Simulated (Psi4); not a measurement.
# GaH2I (SMILES [H][Ga]([H])[I]): CAM-B3LYP/STO-3G

Aim: the energy change on altering one bond length of GaH2I at CAM-B3LYP/STO-3G, from 2 runs. 

Program for the calculation: Psi4 1.11.

6 further runs of the same task are left out: 6 set aside as unsound or not needed.

## Step 1: The system as given

GaH2I has 4 atoms, charge 0, and is taken as a singlet. SMILES: `[H][Ga]([H])[I]`. Geometry: a GFN2-xTB relaxation, a rough one for these elements and not checked as a minimum.

Bond lengths: Ga1–I4 2.486 Å, Ga1–H2 1.552 Å, Ga1–H3 1.552 Å. Angles: H2–Ga1–I4 119.1°, H3–Ga1–I4 119.1°, H2–Ga1–H3 121.8°.

## Step 2: Energy and gradient at CAM-B3LYP/STO-3G

Contents of job.inp:

```
memory 1600 MB

molecule mol {
  0 1
  Ga     0.125100     0.209820     0.002750
  H      1.676440     0.160550     0.011130
  H     -0.650930     1.553690    -0.020940
  I     -1.150610    -1.924050     0.007060
  symmetry c1
  no_reorient
  no_com
}

set globals {
  scf_type pk
}

e = gradient('cam-b3lyp/STO-3G')
```

Started as:

```bash
$ psi4 -i job.inp -o job.out -n 1
```

job.out:

```text
[...]
  Running in c1 symmetry.
[...]
  Nuclear repulsion =  387.015875918397228
[...]
  Multiplicity = 1
[...]
  Nalpha       = 43
  Nbeta        = 43
[...]
    Number of basis functions: 47
[...]
   @RKS iter   1: -8755.78853257951778   -2.23907e+00   1.62554e-02 DIIS/ADIIS
[...]
   @RKS iter  29: -8756.54480636454173    1.81899e-12   7.07430e-09 DIIS
[...]
    Orbital Energies [Eh]
    ---------------------
    Doubly Occupied:
       1A   -1153.267689     2A   -368.771790     3A   -172.504029
       4A   -164.681942     5A   -164.680987     6A   -164.680673
       7A    -44.718175     8A    -40.516927     9A    -40.511968
      10A    -40.499533    11A    -33.476696    12A    -30.779283
      13A    -30.775736    14A    -30.774607    15A    -22.116404
      16A    -22.115828    17A    -22.115033    18A    -22.112804
      19A    -22.112744    20A     -5.774471    21A     -5.156155
      22A     -4.544319    23A     -4.531982    24A     -4.527930
      25A     -3.486983    26A     -3.479859    27A     -3.455766
      28A     -1.659183    29A     -1.655055    30A     -1.652194
      31A     -1.643054    32A     -1.642848    33A     -0.614736
      34A     -0.477361    35A     -0.375486    36A     -0.327757
[...]
  @RKS Final Energy: -8756.54480636454173
   => Energetics <=
    Nuclear Repulsion Energy =            387.0158759183972279
    One-Electron Energy =              -12875.1883774859343248
    Two-Electron Energy =                3930.0404592676900393
    DFT Exchange-Correlation Energy =    -198.4127640646955228
    Empirical Dispersion Energy =           0.0000000000000000
    VV10 Nonlocal Energy =                  0.0000000000000000
    Total Energy =                      -8756.5448063645417278
[...]
 Multipole Moments:
 ------------------------------------------------------------------------------------
     Multipole            Electronic (a.u.)      Nuclear  (a.u.)        Total (a.u.)
 ------------------------------------------------------------------------------------
 L = 1.  Multiply by 2.5417464519 to convert [e a0] to [Debye]
 Dipole X            :        106.1301642         -105.9734223            0.1567419
 Dipole Y            :        177.4353899         -177.1731437            0.2622462
 Dipole Z            :         -0.8546616            0.8496587           -0.0050030
 Magnitude           :                                                    0.3055587
[...]
  -Total Gradient:
     Atom            X                  Y                   Z
    ------   -----------------  -----------------  -----------------
       1       -0.014015801806    -0.023436392540     0.000293316544
       2        0.061327823512     0.001163132119     0.000402145633
       3       -0.027964506623     0.054621471866    -0.000828230865
       4       -0.019274455608    -0.032225688519     0.000134750745
[...]
```

Run time: 6 s. Hardware: 1 thread of INTEL XEON PLATINUM 8581C at 2.30GHz (Emerald Rapids), shared host; peak memory 0.28 GiB.

## Step 3: The distorted shape at the same level

Contents of input.in:

```
memory 1600 mb

molecule molecule1 {
  Ga    -0.002481    -0.003584     0.003181
  H      1.548859    -0.052854     0.011561
  H     -0.778511     1.340286    -0.020509
  I     -1.150610    -1.924050     0.007060
  symmetry c1
  no_reorient
  no_com
}

set {
  scf_type pk
}

gradient("cam-b3lyp/STO-3G")
print_variables()
```

Started as:

```bash
$ psi4 -n 1 input.in input.out
```

input.out:

```text
[...]
  Running in c1 symmetry.
[...]
  Nuclear repulsion =  426.984482205607833
[...]
  Multiplicity = 1
[...]
  Nalpha       = 43
  Nbeta        = 43
[...]
    Number of basis functions: 47
[...]
   @RKS iter   1: -8755.86366714006181   -1.92679e+00   1.55616e-02 DIIS/ADIIS
[...]
   @RKS iter  24: -8756.55052712209181   -3.63798e-11   3.31642e-09 DIIS
[...]
    Orbital Energies [Eh]
    ---------------------
    Doubly Occupied:
       1A   -1153.299629     2A   -368.766988     3A   -172.535904
       4A   -164.713630     5A   -164.712977     6A   -164.712517
       7A    -44.714587     8A    -40.510648     9A    -40.510039
      10A    -40.496626    11A    -33.508096    12A    -30.810101
      13A    -30.807306    14A    -30.805657    15A    -22.147380
      16A    -22.147003    17A    -22.145842    18A    -22.144277
      19A    -22.144129    20A     -5.804605    21A     -5.152975
      22A     -4.574445    23A     -4.562644    24A     -4.556718
      25A     -3.482178    26A     -3.478873    27A     -3.453107
      28A     -1.691900    29A     -1.685690    30A     -1.681601
      31A     -1.672834    32A     -1.672500    33A     -0.658620
      34A     -0.467427    35A     -0.374841    36A     -0.342738
[...]
  @RKS Final Energy: -8756.55052712209181
   => Energetics <=
    Nuclear Repulsion Energy =            426.9844822056078328
    One-Electron Energy =              -12953.5783600250470045
    Two-Electron Energy =                3968.4829302891353109
    DFT Exchange-Correlation Energy =    -198.4395795917877194
    Empirical Dispersion Energy =           0.0000000000000000
    VV10 Nonlocal Energy =                  0.0000000000000000
    Total Energy =                      -8756.5505271220918075
[...]
 Multipole Moments:
 ------------------------------------------------------------------------------------
     Multipole            Electronic (a.u.)      Nuclear  (a.u.)        Total (a.u.)
 ------------------------------------------------------------------------------------
 L = 1.  Multiply by 2.5417464519 to convert [e a0] to [Debye]
 Dipole X            :        113.9412694         -113.9294962            0.0117732
 Dipole Y            :        190.5010742         -190.4812225            0.0198517
 Dipole Z            :         -0.8783734            0.8765362           -0.0018372
 Magnitude           :                                                    0.0231533
[...]
  -Total Gradient:
     Atom            X                  Y                   Z
    ------   -----------------  -----------------  -----------------
       1       -0.039830829216    -0.066585895548     0.000634110734
       2        0.057829758458    -0.003842707724     0.000323014455
       3       -0.030708350832     0.049174070138    -0.000897286049
       4        0.012916010060     0.021600343277    -0.000055956977
[...]
```

Run time: 6 s. Hardware: 1 thread of INTEL XEON PLATINUM 8581C at 2.30GHz (Emerald Rapids), shared host; peak memory 0.28 GiB.

## Step 4: Summary of results

At CAM-B3LYP/STO-3G:

```
                                                          quantity           value
                                         first shape: total energy  -8756.54481 Eh
                                        first shape: dipole moment          0.78 D
                                          first shape: HOMO energy        -4.65 eV
                                          first shape: LUMO energy         0.84 eV
                                        first shape: HOMO–LUMO gap         5.49 eV
                             first shape: largest force on an atom      3.156 eV/Å
                                     distorted shape: total energy  -8756.55053 Eh
                                    distorted shape: dipole moment          0.06 D
                                      distorted shape: HOMO energy        -4.47 eV
                                      distorted shape: LUMO energy         1.16 eV
                                    distorted shape: HOMO–LUMO gap         5.63 eV
                         distorted shape: largest force on an atom      3.990 eV/Å
energy change with the Ga1–I4 bond shortened from 2.486 to 2.237 Å       -0.156 eV
```

What this shows: With the Ga1–I4 bond shortened from 2.486 to 2.237 Å the energy falls by 0.16 eV (3.6 kcal/mol). The first shape isn't relaxed at this level, so the change isn't measured from a minimum. The minimal basis adds a large error of its own. The largest force (first shape) is 3.16 eV/Å: the shape isn't a stationary point for this species at this level. Relativity is left out (first shape) although the molecule holds a heavy atom. Relativity is left out (distorted shape) although the molecule holds a heavy atom.
